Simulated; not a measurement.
# Zr2H3: properties of a relaxed candidate

Aim: for this structure of Zr2H3, compute bands, density of states and charges, tighten the relaxation and compute its phonons.

Method: DFT PBE, scalar-relativistic, plane waves, PAW.

2 further runs of the same task are left out: 1 that didn't finish, 1 set aside as unsound or not needed.

## 1. Starting point

Symmetry: R3m, No. 160, trigonal system. Conventional cell: a = 3.320 Å, b = 3.320 Å, c = 34.270 Å, α = 90.00°, β = 90.00°, γ = 120.00°. Around Zr (site symmetry 3m) lie 4 H at 2.11 to 2.16 Å. Around Zr (site symmetry 3m) lie 7 H at 2.06 to 2.08 Å. Around Zr (site symmetry 3m) lie 8 H at 2.02 to 2.12 Å. Around Zr (site symmetry 3m) lie 4 H at 2.10 to 2.20 Å. H (site symmetry 3m) is surrounded by 4 Zr at 2.09 to 2.16 Å. Around H (site symmetry 3m) lie 4 Zr at 2.06 to 2.20 Å. H (site symmetry 3m) has 3 Zr at 2.02 Å as nearest neighbours. Around H (site symmetry 3m) lie 4 Zr at 2.08 to 2.12 Å. Only part of the 10 independent sites is listed.

Coordinates:

```
Zr H
1.0
     1.66003    0.95842   11.42319
    -1.66003    0.95842   11.42319
     0.00000   -1.91684   11.42319
Zr H
4 6
Cartesian
  0.0000 0.0000 12.6729
  0.0000 0.0000 18.5977
  0.0000 0.0000 4.2398
  0.0000 0.0000 32.9675
  0.0000 0.0000 14.8289
  0.0000 0.0000 30.7641
  0.0000 0.0000 27.7330
  0.0000 0.0000 6.3577
  0.0000 0.0000 2.1245
  0.0000 0.0000 20.6771
```

The cell was relaxed beforehand at this level, from a generated guess; it is a trial structure. At a tolerance of 0.05 Å it has space group R3m (No. 160); it has 10.90 Å³/atom, an uncorrected energy of -0.45 eV/atom over the elements.

## 2. Static run: bands, density of states and charges

input.yaml

```yaml
crystal:
  lattice:
    - [1.6600279102, 0.9584175775, 11.4231901986]
    - [-1.6600279102, 0.9584175775, 11.4231901986]
    - [0.0, -1.9168351049, 11.4231902028]
  atoms:
    - { symbol: Zr, position: [0.369799, 0.369799, 0.369799] }
    - { symbol: Zr, position: [0.542688, 0.542688, 0.542688] }
    - { symbol: Zr, position: [0.123718, 0.123718, 0.123718] }
    - { symbol: Zr, position: [0.962006, 0.962006, 0.962006] }
    - { symbol: H, position: [0.432712, 0.432712, 0.432712] }
    - { symbol: H, position: [0.897709, 0.897709, 0.897709] }
    - { symbol: H, position: [0.80926, 0.80926, 0.80926] }
    - { symbol: H, position: [0.18552, 0.18552, 0.18552] }
    - { symbol: H, position: [0.061993, 0.061993, 0.061993] }
    - { symbol: H, position: [0.603366, 0.603366, 0.603366] }
basis:
  ecutwfc: 420
kpoints:
  mp_grid: { grid: [12, 12, 12] }
  band_path:
    path:
      - [[0.0, 0.0, 0.0], [-0.5, -0.5, -0.5], [-0.5, -0.17135959, -0.82864041]]
      - [[-0.17135959, 0.17135959, -0.5], [0.0, 0.0, -0.5], [0.0, 0.0, 0.0], [0.0, 0.33567979, -0.33567979]]
      - [[-0.33567979, 0.0, -0.66432021], [-0.5, 0.0, -0.5], [0.0, 0.0, 0.0]]
    npoints: 14
hamiltonian:
  xc: pbe
scf:
  occupations: { method: gaussian, width: 0.1 }
  n_extra_bands: 25
output:
  forces: true
  stress: true
  eigenvalues: true
  populations: true
  dos: { projected: true, de: 0.02, nscf_kmesh: { grid: [15, 15, 15] } }
  bader: true
  write_density: true
  write_potential: true
  elf: true
  volumetric_format: npy
```

Started as:

```bash
dft run input.yaml --threads 4 --pin off --max-ram 8192MiB --backend cpu --events-out ev --progress --plain --runs-dir out
```

What it wrote:

```text
Warning: RAYON_NUM_THREADS=4 ignored (pool sized by the plan → 4); use --threads N
basis.fft_grid_basis auto: the FFT boxes are laid along the combinations [[1, -1, 0], [0, 1, 0], [0, -1, 1]] of the cell's own vectors, 3.320, 11.583 and 3.320 Å long. The dense box has 24×80×24 points. Along the cell's own vectors, as sized, it would have 80×80×80, 11.11 times as many. Of the 6 symmetry operations that the crystal satisfies within crystal.symmetry.tolerance (time reversal apart; of a slab, those that keep its plane) the dense box along the cell's own vectors carries 6, and the one as laid loses 4 of those. basis.fft_grid_basis: typed keeps the cell's own vectors: state it where this run's energies or levels are differenced outside the engine with another run's, or held beside a run that keeps those vectors. Those combinations have planes normal to reciprocal vector 3, as the cell's own vectors have. Each planar average written beside output.write_density, output.write_potential has a row for each plane of the box: 24. The volumetric files lie along those combinations, not along the cell's own vectors: a cube or XSF file states them, and fields.json those of NumPy files.
scf.n_extra_bands = 25 over 27 filled bands (N_el = 54.0): the run solves 52 bands
Engine: dft, aarch64-unknown-linux-gnu
Pseudopotentials: kind: paw
Pseudopotential: Zr, paw, valence charge 12, recommended cutoff 420 eV (normal), Zr.paw
Pseudopotential: H, paw, valence charge 1, recommended cutoff 420 eV (normal), H.paw
Functional definition: PBE
  parameter kappa = 0.804
  parameter beta = 0.06672455060314922
  exchange = pbe_x(kappa = kappa, mu = beta*pi^2/3)
  correlation = pbe_c(beta = beta)
Crystal: 10 atoms, lattice volume = 109.046 Å³
Basis set: ecut = 420 eV, 2157 PW (Γ), FFT grids on a1−a2, a2, −a2+a3, exchange–correlation on 48×160×48 points (8 copies of the dense FFT grid, shifted against one another)
Bands: 52, of which v1, the nominal top of the filled ones, is band 27 counted from 1 (26 counted from 0)
Symmetry: 6 space group operations
Space group: R3m (ITA 160), of the structure as read, at distance tolerance 4.8e-5 Å
k-points: 189 of 1728 (time reversal used)
Non-local potential: Zr, projectors of the file, l = 0: 3, l = 1: 2, l = 2: 2, l = 3: 2
Non-local potential: H, projectors of the file, l = 0: 2, l = 1: 1
PAW form: soft (Blöchl's): semilocal exchange-correlation on the pseudo side does not see the compensation charge
PAW one-centre angular grid: Zr, 590 points (default); XC on 64 Gauss nodes
PAW one-centre angular grid: H, 110 points (default); XC on 64 Gauss nodes
Initial density: superposition of atomic densities (neutral atoms: chi_scale 0, normalization atom), corrected by the library's trained network
Initial wavefunctions: pseudopotential atomic-orbital guess
Functional: x = pbe(κ = 0.804, μ = 0.2195149727645171), c = pbe(β = 0.06672455060314922)
SCF iter   1: F=—  HF=-16835.077873 eV  |F-HF|=—  |Δ(HF+E_count)|=         —  Δρ=6.39e-3  dr2=1.22e-1  ethr=1.77e-3  ⟨swp⟩=5.0  Hψ=36578  notcnv=0  defer=675
preconditioner: auto → Kerker (q_TF=auto, 2.427 Å⁻¹)  [metal: Δε(μ)=0.004 eV  Ē_g=9.186 eV  σ=0.100 eV  W_gap=0.02  n_scr=32 (ndim 8)  ℏωp=16.7 eV  f_vac=0.000  D(μ)=2.73/eV (n_scr^D=6)]
SCF iter   2: F=—  HF=-16835.066153 eV  |F-HF|=—  |Δ(HF+E_count)|=   1.17e-2  Δρ=4.03e-3  dr2=4.68e-2  ethr=2.25e-4  ⟨swp⟩=1.0  Hψ=11340  notcnv=0  defer=995
SCF iter   3: F=—  HF=-16835.058854 eV  |F-HF|=—  |Δ(HF+E_count)|=   7.30e-3  Δρ=7.03e-4  dr2=2.00e-3  ethr=8.68e-5  ⟨swp⟩=2.0  Hψ=7015  notcnv=0  defer=995
SCF iter   4: F=—  HF=-16835.058651 eV  |F-HF|=—  |Δ(HF+E_count)|=   2.03e-4  Δρ=1.61e-4  dr2=6.46e-5  ethr=3.70e-6  ⟨swp⟩=2.2  Hψ=7549  notcnv=0  defer=995
SCF iter   5: F=—  HF=-16835.058638 eV  |F-HF|=—  |Δ(HF+E_count)|=   1.32e-5  Δρ=5.04e-5  dr2=7.55e-6  ethr=1.20e-7  ⟨swp⟩=1.8  Hψ=8161  notcnv=0  defer=1025
SCF iter   6: F=—  HF=-16835.058637 eV  |F-HF|=—  |Δ(HF+E_count)|=   7.17e-7  Δρ=1.11e-5  dr2=2.32e-7  ethr=1.40e-8  ⟨swp⟩=2.0  Hψ=7946  notcnv=0  defer=1026
SCF iter   7: F=-16835.058637 eV  HF=-16835.058637 eV  |F-HF|=6.66e-9  |Δ(HF+E_count)|=   3.50e-8  Δρ=2.36e-6  dr2=1.21e-8  ethr=1.85e-10  ⟨swp⟩=13.3  Hψ=64419  notcnv=0
SCF 1 converged in 7 iterations: F = -16835.058637 eV  dr2 = 1.21e-8
NSCF: frozen V_eff on 101 k-points
NSCF: frozen V_eff on 344 k-points
SCF converged after 7 iterations
Free energy (F): -16835.058637 eV
Harris-Foulkes:  -16835.058637 eV  (|F-HF|=6.66e-9)
Internal energy: -16835.043090 eV  (E = F + TS)
E sigma→0 (E₀):  -16835.050863 eV
Entropy (-TS):   -0.015547 eV (-1.555 meV/atom)
Fermi energy:    12.496593 eV
--- Per-component energies (eV) ---
  E_band       = -444.758939
  E_kinetic    = 1417.991981
  E_local      = -2674.831869  (includes V_loc(G=0)·N_el)
  E_nonlocal   = 325.209869
  E_hartree    = 824.788390
  E_xc         = -704.305315
  E_vxc        = -838.571574  (∫ρ·V_xc dr)
  E_paw        = -11818.271385  (= ΣΔE_a)
  E_vpaw       = -324.126376  (= ΣTr[D̂ρ^β])
  E_aug_tail   = -0.007279  (compensation charges beyond the density's cutoff)
  E_ewald      = -4205.617482
  E_smearing   = -0.015547  (= −TS)
  E_closure    = -0.000000  (closes the sum)
  Σ components = -16835.058637   (vs F -16835.058637, Δ=0.00e0)
--- Forces (eV/Å), atoms counted from 1 ---
  atom   1  Zr     0.00000000    -0.00000000    -0.00174837
  atom   2  Zr     0.00000000    -0.00000000    -0.00776240
  atom   3  Zr     0.00000000     0.00000000     0.00658985
  atom   4  Zr     0.00000000     0.00000000     0.00148348
  atom   5  H      0.00000000     0.00000000     0.00030231
  atom   6  H      0.00000000    -0.00000000    -0.00117630
  atom   7  H      0.00000000    -0.00000000    -0.00008578
  atom   8  H      0.00000000     0.00000000     0.00519515
  atom   9  H      0.00000000    -0.00000000    -0.00350047
  atom  10  H      0.00000000     0.00000000     0.00071099
  max |Σ_I F_I| component: 8.47e-6 eV/Å
--- Stress (GPa, compression-positive) ---
       -0.008431       0.000000       0.000000
        0.000000      -0.008431       0.000000
        0.000000       0.000000       0.018741
  P = ⅓ Tr σ = 0.0006 GPa (0.006 kbar)
--- Band table (eV; the first three rows and the last of 189) ---
  k-point 0: bands = ["-36.7247", "-36.4740", "-36.3866", "-36.2977", "-14.9369", "-14.6490", "-14.5861", "-14.5011", "-14.5011", "-14.2204", "-14.2204", "-14.1828", "-14.1366", "-14.1366", "-14.0130", "-14.0130", "3.3778", "4.4571", "5.6087", "6.2936", "8.3322", "9.5861", "11.0602", "12.5845", "12.5845", "12.6014", "12.9567", "12.9567", "13.1606", "13.1606", "13.3820", "13.3820", "13.5025", "14.8371", "14.8371", "15.2988", "15.2988", "15.5764", "15.5764", "16.3063", "16.4398", "16.4398", "17.9619", "19.0957", "19.3170", "21.4448", "22.4085", "22.9706", "23.8197", "25.2711", "25.2711", "25.3928"]
  k-point 1: bands = ["-36.7202", "-36.4694", "-36.3817", "-36.2944", "-14.9238", "-14.6457", "-14.5941", "-14.5308", "-14.5102", "-14.2635", "-14.2295", "-14.2120", "-14.1485", "-14.1463", "-14.0479", "-14.0203", "3.5361", "4.5895", "5.7241", "6.3996", "8.2079", "9.3889", "10.9699", "12.0403", "12.4451", "12.7345", "12.8102", "12.9191", "13.1068", "13.2665", "13.3021", "13.4988", "14.1705", "14.7590", "14.8794", "15.1000", "15.1892", "15.6413", "15.6856", "16.4854", "16.5656", "16.8314", "18.1345", "19.4250", "19.6562", "21.2034", "22.4442", "22.9525", "23.3018", "24.8248", "25.1352", "25.2484"]
  k-point 2: bands = ["-36.7077", "-36.4570", "-36.3681", "-36.2855", "-14.8879", "-14.6865", "-14.6338", "-14.5483", "-14.5352", "-14.3770", "-14.3015", "-14.2545", "-14.1853", "-14.1724", "-14.1233", "-14.0402", "3.9802", "4.9448", "6.0120", "6.6781", "7.9091", "8.8630", "10.7258", "11.6536", "12.0337", "12.2471", "12.8085", "13.1318", "13.1377", "13.5072", "13.6571", "13.8236", "13.8478", "14.7099", "14.8013", "15.0825", "15.5869", "15.8126", "16.2438", "16.5460", "17.1080", "17.7637", "18.2991", "19.7646", "20.6900", "20.9512", "21.9896", "22.3876", "23.4992", "24.3938", "24.5865", "25.1239"]
  k-point 188: bands = ["-36.7247", "-36.4740", "-36.3865", "-36.2977", "-14.9101", "-14.7497", "-14.5011", "-14.5011", "-14.4955", "-14.2204", "-14.2204", "-14.1996", "-14.1366", "-14.1366", "-14.0130", "-14.0130", "3.4512", "4.2533", "6.0000", "6.0570", "8.2581", "9.6862", "11.3527", "11.7816", "12.5823", "12.5823", "12.9157", "12.9157", "13.1922", "13.1922", "13.4314", "13.4314", "14.2590", "14.7611", "14.7611", "15.1559", "15.1559", "15.8322", "15.8322", "15.8420", "16.3713", "16.3713", "18.1362", "19.0657", "19.9431", "20.7918", "22.1851", "22.8445", "23.6908", "25.1760", "25.1760", "25.5178"]
--- Löwdin populations: 10 sites ---
  site symbol       q [e]
     0     Zr     11.7357
     1     Zr     11.5747
     2     Zr     11.6408
     3     Zr     11.6763
     4      H      1.1839
     5      H      1.1771
     6      H      1.1557
     7      H      1.1794
     8      H      1.1925
     9      H      1.1985
  spilling = 0.005285 (of n_electrons = 54.000000)
--- Bader charges: 10 sites ---
  site symbol  charge [e]  shift [e] shared [e]
     0     Zr      0.7056     0.0004     0.6939
     1     Zr      1.4440     0.0009     1.4440
     2     Zr      1.4849     0.0010     1.4849
     3     Zr      0.8584     0.0003     0.7726
     4      H     -0.7180     0.0004    -0.7180
     5      H     -0.7477     0.0005    -0.7477
     6      H     -0.7092     0.0005    -0.7092
     7      H     -0.7255     0.0005    -0.7255
     8      H     -0.7633     0.0004    -0.7633
     9      H     -0.7299     0.0004    -0.7316
  maxima off the nuclei: 1, with 0.0992 electrons
  on the straight line to a nucleus their density falls by 1.8e-5 of itself; PAW files or a low cutoff
  can make one that falls by little (a run on other files and one at a higher cutoff tell): if they did, read the shared
  charge, to which what the maxima have on the atom's side is counted
  estimated error of the sums over rays = 6.2e-4 e
```

Wall time 86 s (4 threads of Arm Neoverse V2, shared host); peak memory 1.4 GiB.

Per atom:

```
atom  Löwdin electrons
 Zr1             11.74
 Zr2             11.57
 Zr3             11.64
 Zr4             11.68
  H5              1.18
  H6              1.18
  H7              1.16
  H8              1.18
  H9              1.19
 H10              1.20
```

The Löwdin counts miss 0.29 of the 54 electrons, which the atomic orbitals do not span, so they are no charges.

bands.tsv at the labelled points (eV, zero at the Fermi level; the bands nearest the Fermi level):

```
point  band 24  band 25  band 26  band 27  band 28  band 29  band 30  band 31
    Γ     0.09     0.09     0.10     0.46     0.46     0.66     0.66     0.89
    T    -0.71     0.09     0.09     0.42     0.42     0.70     0.70     0.94
   H2    -1.55    -1.17    -0.94    -0.69    -0.38     0.11     1.49     1.56
   H0    -1.55    -1.17    -0.94    -0.69    -0.38     0.11     1.49     1.56
    L    -2.15    -1.21    -0.96    -0.40     0.74     0.84     0.87     2.78
    Γ     0.09     0.09     0.10     0.46     0.46     0.66     0.66     0.89
   S0    -1.55    -1.17    -0.93    -0.70    -0.38     0.11     1.50     1.55
   S2    -1.55    -1.17    -0.93    -0.70    -0.38     0.11     1.50     1.55
    F    -2.11    -1.24    -0.90    -0.35     0.47     0.84     1.68     1.80
    Γ     0.09     0.09     0.10     0.46     0.46     0.66     0.66     0.89
```

Counts of states by energy window (eV from the Fermi level), total and by projection:

| from | to | total | Zr 5s | Zr 4d | H 1s |
| --- | --- | --- | --- | --- | --- |
| -8 | -7 | 1.11 | 0.35 | 0.12 | 0.55 |
| -7 | -6 | 3.19 | 0.44 | 1.00 | 1.60 |
| -6 | -5 | 4.31 | 0.17 | 1.71 | 2.28 |
| -5 | -4 | 2.60 | 0.06 | 0.93 | 1.51 |
| -4 | -3 | 0.31 | 0.01 | 0.14 | 0.16 |
| -3 | -2 | 1.37 | 0.21 | 1.06 | 0.06 |
| -2 | -1 | 3.82 | 0.40 | 3.14 | 0.14 |
| -1 | 0 | 4.85 | 0.21 | 4.29 | 0.17 |
| 0 | 1 | 4.46 | 0.11 | 4.16 | 0.05 |
| 1 | 2 | 4.85 | 0.08 | 4.58 | 0.07 |
| 2 | 3 | 4.81 | 0.09 | 4.44 | 0.11 |
| 3 | 4 | 6.01 | 0.14 | 5.43 | 0.21 |
| 4 | 5 | 4.91 | 0.27 | 3.88 | 0.48 |
| 5 | 6 | 2.97 | 0.51 | 1.40 | 0.63 |

A further 32 or so states lie below the table's range.

Axes a, b and c in the maps are those of this run's conventional cell (a, b, c = 3.320, 3.320, 34.270 Å).

Density in a lattice plane of the grid's cell (edges 3.32 and 34.27 Å, at 0.333 of the third edge), which holds Zr and H.

Ten even steps from '0' (0.09 e/Å³) to '9' (3.84 e/Å³):
```
000010
000131
000020
010000
000000
000888
000000
000000
010000
000000
000797
000030
000000
000898
000000
010000
000020
000000
000000
000000
```
Columns run along the first of these edges and rows up along the second, over one cell in 6 and 20 even steps from the bottom left corner. Atoms in the plane (fractional): Zr at (0.67, 0.70), Zr at (0.67, 0.88), Zr at (0.67, 0.46), Zr at (0.67, 0.30), H at (0.67, 0.77), H at (0.67, 0.23), H at (0.67, 0.14), H at (0.67, 0.52), H at (0.67, 0.40), H at (0.67, 0.94).

ELF in the same plane.

Values, 12 rows by 6 columns:
```
0.21 0.28 0.21 0.36 0.53 0.36
0.22 0.19 0.22 0.29 0.33 0.29
0.20 0.22 0.21 0.57 0.81 0.56
0.34 0.40 0.33 0.22 0.22 0.23
0.21 0.19 0.21 0.32 0.42 0.32
0.22 0.24 0.22 0.41 0.63 0.41
0.21 0.29 0.21 0.31 0.46 0.31
0.34 0.35 0.34 0.23 0.21 0.23
0.21 0.25 0.22 0.43 0.66 0.44
0.22 0.28 0.22 0.27 0.47 0.27
0.20 0.21 0.21 0.24 0.30 0.24
0.33 0.25 0.34 0.58 0.70 0.58
```
Columns run along the first of these edges and rows up along the second, over one cell in 6 and 12 even steps from the bottom left corner. Atoms in the plane (fractional): Zr at (0.67, 0.70), Zr at (0.67, 0.88), Zr at (0.67, 0.46), Zr at (0.67, 0.30), H at (0.67, 0.77), H at (0.67, 0.23), H at (0.67, 0.14), H at (0.67, 0.52), H at (0.67, 0.40), H at (0.67, 0.94).

Both are smooth fields of the valence electrons: close to the nuclei they are not physical.

The highest ELF values outside the cores: 1.00 at H; 0.87 between the atoms, 2.0 Å from Zr; 0.65 beside H, off the lines to its neighbours, 1.5 Å from H.

(Continued in part 2 of 3.)
